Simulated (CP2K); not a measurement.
**MNDOD run of SiHSClF2 (SMILES F[Si](F)(S)Cl)**

What is the energy change on altering one bond length of SiHSClF2 at MNDOD? 

The results are computed with CP2K 2026.2.

1 further run of the same task is left out (set aside as unsound or not needed).

## (1) The molecule

The species is SiHSClF2 (6 atoms), meant as a singlet with charge 0. SMILES: `F[Si](F)(S)Cl`. Geometry: relaxed at PBE0-D4/def2-TZVP. This is one conformer, not always the lowest.

Bond lengths: F1–Si2 1.577 Å, Si2–F3 1.575 Å, Si2–S4 2.096 Å, Si2–Cl5 2.020 Å, S4–H6 1.345 Å. Angles: F1–Si2–F3 107.6°, F1–Si2–S4 112.2°, F1–Si2–Cl5 106.8°, F3–Si2–S4 106.6°, F3–Si2–Cl5 109.5°, S4–Si2–Cl5 114.0°, Si2–S4–H6 92.5°.

## (2) Energy and gradient at MNDOD

Input file molecule.pdb:

```
HETATM    1 F    MOL A   1       0.963  -0.053   1.443  1.00  0.00           F
HETATM    2 Si   MOL A   1       0.338  -0.342   0.024  1.00  0.00          SI
HETATM    3 F    MOL A   1       0.461  -1.889  -0.244  1.00  0.00           F
HETATM    4 S    MOL A   1      -1.705   0.119  -0.051  1.00  0.00           S
HETATM    5 Cl   MOL A   1       1.458   0.666  -1.322  1.00  0.00          CL
HETATM    6 H    MOL A   1      -1.473   1.435   0.105  1.00  0.00           H
END
```

Input file molecule.inp:

```
&global
  project molecule
  run_type ENERGY_FORCE
  print_level MEDIUM
&end global
&force_eval
  method QS
  &dft
    &qs
      method MNDOD
      eps_default 1.0E-10
      &se
        &coulomb
          cutoff [angstrom] 50
          rc_range [angstrom] 0
        &end coulomb
        &exchange
          cutoff [angstrom] 50
          rc_range [angstrom] 0
        &end exchange
      &end se
    &end qs
    &poisson
      periodic NONE
      poisson_solver ANALYTIC
    &end poisson
    &scf
      scf_guess ATOMIC
      eps_scf 1.0E-07
      max_scf 80
      added_mos 4
      &diagonalization
        algorithm STANDARD
      &end diagonalization
      &mixing
        method DIRECT_P_MIXING
        alpha 0.4
      &end mixing
    &end scf
    &print
      &moments
        periodic F
        reference COM
        max_moment 1
      &end moments
      &mo ON
        energies T
        occupation_numbers T
        ndigits 6
        &each
          qs_scf 0
        &end each
        add_last NUMERIC
      &end mo
      &hirshfeld OFF
      &end hirshfeld
    &end print
  &end dft
  &subsys
    &cell
      abc 19.2 19.3 18.8
      periodic NONE
    &end cell
    &topology
      coord_file_name molecule.pdb
      coord_file_format PDB
      conn_file_format OFF
      &center_coordinates
      &end center_coordinates
    &end topology
  &end subsys
  &print
    &forces ON
    &end forces
  &end print
&end force_eval
```

The run is started by

```sh
OMP_NUM_THREADS=1 cp2k.psmp -i molecule.inp -o molecule.out
```

Output:

```text
CP2K| version string:                                       CP2K version 2026.2
[...]
 GLOBAL| Method name                                                        CP2K
[...]
 GLOBAL| Run type                                                   ENERGY_FORCE
[...]
                             - Atoms:                                          6
[...]
                             - Spherical basis functions:                     36
[...]
 Number of electrons:                                                         32
[...]
     1 P_Mix/Diag. 0.40E+00    0.0     0.87742758       -51.0804422832 -5.11E+01
[...]
    17 DIIS/Diag.  0.40E-07    0.0     0.00000005       -55.8031840896 -2.20E-13
  *** SCF run converged in    17 steps ***
  Core-core repulsion energy [eV]:                           2208.62864941075759
  Core Hamiltonian energy [eV]:                             -2566.23692846009317
  Two-electron integral energy [eV]:                        -2321.74716726018778
  Electronic energy [eV]:                                   -3727.11051209018706
  Total energy [eV]:                                        -1518.48186267942924
  Atomic reference energy [eV]:                              1508.79726393020587
  Heat of formation [kcal/mol]:                              -223.33217038378223
[...]
 SE_DIPOLE| Moment [Debye]          0.44620980      -1.34352869       0.08181209
 SE_DIPOLE| Derivative [a.u.]       0.00000000       0.00000000       0.00000000
 ENERGY| Total FORCE_EVAL ( QS ) energy [hartree]            -55.803184089572348
 FORCES| Atomic forces [hartree/bohr]
 FORCES|   Atom     x               y               z               |f|
 FORCES|      1  4.79400194E-02  2.38645617E-02  1.07402115E-01   1.20012404E-01
 FORCES|      2 -6.41308824E-02  6.64902243E-02 -6.65022243E-02   1.13825594E-01
 FORCES|      3  1.26476979E-02 -1.19203741E-01 -2.23116466E-02   1.21931562E-01
 FORCES|      4  4.80047771E-03  9.49725525E-03 -1.20587326E-03   1.07096486E-02
 FORCES|      5  1.22915886E-02  1.33097047E-02 -1.76355334E-02   2.52832638E-02
 FORCES|      6 -1.35489012E-02  6.04199515E-03  2.53162778E-04   1.48372005E-02
 FORCES| Sum    -7.77156117E-16 -1.22124533E-15  1.17961196E-16
 FORCES| Total atomic force                                       1.45235210E-15
[...]
```

Run time: 0.32 s. Hardware: 1 thread of Arm Neoverse V2, shared host.

## (3) The distorted shape

Input file molecule.pdb:

```
HETATM    1 F    MOL A   1       0.920   0.489   1.537  1.00  0.00           F
HETATM    2 Si   MOL A   1       0.295   0.200   0.118  1.00  0.00          SI
HETATM    3 F    MOL A   1       0.461  -1.889  -0.244  1.00  0.00           F
HETATM    4 S    MOL A   1      -1.748   0.661   0.043  1.00  0.00           S
HETATM    5 Cl   MOL A   1       1.415   1.207  -1.228  1.00  0.00          CL
HETATM    6 H    MOL A   1      -1.516   1.977   0.199  1.00  0.00           H
END
```

Input file run.inp:

```
&GLOBAL
  PROJECT_NAME run
  RUN_TYPE ENERGY_FORCE
  PRINT_LEVEL MEDIUM
&END

&FORCE_EVAL
  METHOD Quickstep
  &DFT
    CHARGE 0
    MULTIPLICITY 1
    &QS
      METHOD MNDOD
      EPS_DEFAULT 1.0E-10
      &SE
        &COULOMB
          CUTOFF [angstrom] 50
          RC_RANGE [angstrom] 0
        &END
        &EXCHANGE
          CUTOFF [angstrom] 50
          RC_RANGE [angstrom] 0
        &END
      &END
    &END
    &POISSON
      PERIODIC NONE
      POISSON_SOLVER ANALYTIC
    &END
    &SCF
      SCF_GUESS ATOMIC
      EPS_SCF 1.0E-07
      MAX_SCF 80
      ADDED_MOS 4
      &DIAGONALIZATION
        ALGORITHM STANDARD
      &END
      &MIXING
        METHOD DIRECT_P_MIXING
        ALPHA 0.4
      &END
    &END
    ! extra output
    &PRINT
      &MOMENTS
        PERIODIC F
        REFERENCE COM
        MAX_MOMENT 1
      &END
      &MO ON
        ENERGIES T
        OCCUPATION_NUMBERS T
        NDIGITS 6
        &EACH
          QS_SCF 0
        &END
        ADD_LAST NUMERIC
      &END
      &HIRSHFELD OFF
      &END
    &END
  &END
  ! atoms, cell and kinds
  &SUBSYS
    ! box in angstrom
    &CELL
      ABC [angstrom] 19.2 19.9 18.8
      PERIODIC NONE
    &END
    &TOPOLOGY
      COORD_FILE_NAME molecule.pdb
      COORD_FILE_FORMAT PDB
      CONN_FILE_FORMAT OFF
      &CENTER_COORDINATES
      &END
    &END
  &END
  ! extra output
  &PRINT
    &FORCES ON
    &END
  &END
&END
```

The run is started by

```sh
OMP_NUM_THREADS=1 cp2k.psmp run.inp > run.out
```

Output:

```text
CP2K| version string:                                       CP2K version 2026.2
[...]
 GLOBAL| Method name                                                        CP2K
[...]
 GLOBAL| Run type                                                   ENERGY_FORCE
[...]
                             - Atoms:                                          6
[...]
                             - Spherical basis functions:                     36
[...]
 Number of electrons:                                                         32
[...]
     1 P_Mix/Diag. 0.40E+00    0.0     0.86679543       -51.5009065684 -5.15E+01
[...]
    21 DIIS/Diag.  0.50E-07    0.0     0.00000006       -55.7360442667 -1.42E-14
  *** SCF run converged in    21 steps ***
  Core-core repulsion energy [eV]:                           2065.85985626505999
  Core Hamiltonian energy [eV]:                             -2567.88185853177129
  Two-electron integral energy [eV]:                        -2029.26578584262438
  Electronic energy [eV]:                                   -3582.51475145308314
  Total energy [eV]:                                        -1516.65489518802360
  Atomic reference energy [eV]:                              1508.79726393020587
  Heat of formation [kcal/mol]:                              -181.20129582287720
[...]
 SE_DIPOLE| Moment [Debye]          0.74921672      -4.17793532      -0.21443535
 SE_DIPOLE| Derivative [a.u.]       0.00000000       0.00000000       0.00000000
 ENERGY| Total FORCE_EVAL ( QS ) energy [hartree]            -55.736044266730723
 FORCES| Atomic forces [hartree/bohr]
 FORCES|   Atom     x               y               z               |f|
 FORCES|      1  4.44318518E-02  1.03081967E-02  9.49210121E-02   1.05311191E-01
 FORCES|      2 -4.17651835E-02 -1.44326879E-01 -1.02924589E-01   1.82120975E-01
 FORCES|      3 -9.57236287E-03  1.33122862E-01  2.24867094E-02   1.35347621E-01
 FORCES|      4  9.21618976E-03 -4.58049389E-03 -2.80017610E-03   1.06658363E-02
 FORCES|      5  7.40312792E-03 -2.39316639E-04 -1.18954851E-02   1.40130704E-02
 FORCES|      6 -9.71362313E-03  5.71563050E-03  2.12529223E-04   1.12724476E-02
 FORCES| Sum     2.77555756E-16  9.43689571E-16  8.32667268E-17
 FORCES| Total atomic force                                       9.87178075E-16
[...]
```

Wall time 0.34 s (1 thread of Arm Neoverse V2, shared host).

## (4) Summary of results

Level: MNDOD.

| quantity | value |
| --- | --- |
| first shape: total energy | -55.80318 Eh |
| first shape: dipole moment | 1.42 D |
| first shape: HOMO energy | -10.74 eV |
| first shape: LUMO energy | -0.33 eV |
| first shape: HOMO–LUMO gap | 10.40 eV |
| first shape: heat of formation at this unrelaxed shape | -223.3 kcal/mol |
| first shape: largest force on an atom | 6.270 eV/Å |
| distorted shape: total energy | -55.73604 Eh |
| distorted shape: dipole moment | 4.25 D |
| distorted shape: HOMO energy | -11.06 eV |
| distorted shape: LUMO energy | -1.30 eV |
| distorted shape: HOMO–LUMO gap | 9.77 eV |
| distorted shape: heat of formation at this unrelaxed shape | -181.2 kcal/mol |
| distorted shape: largest force on an atom | 9.365 eV/Å |
| energy change with the Si2–F3 bond stretched from 1.575 to 2.127 Å | 1.827 eV |

With the Si2–F3 bond stretched from 1.575 to 2.127 Å the energy rises by 1.83 eV (42 kcal/mol). The first shape isn't relaxed at this level, so the change isn't measured from a minimum. The largest force (first shape) is 6.27 eV/Å: too large for a shape near rest, so the state or the gradient is in doubt.
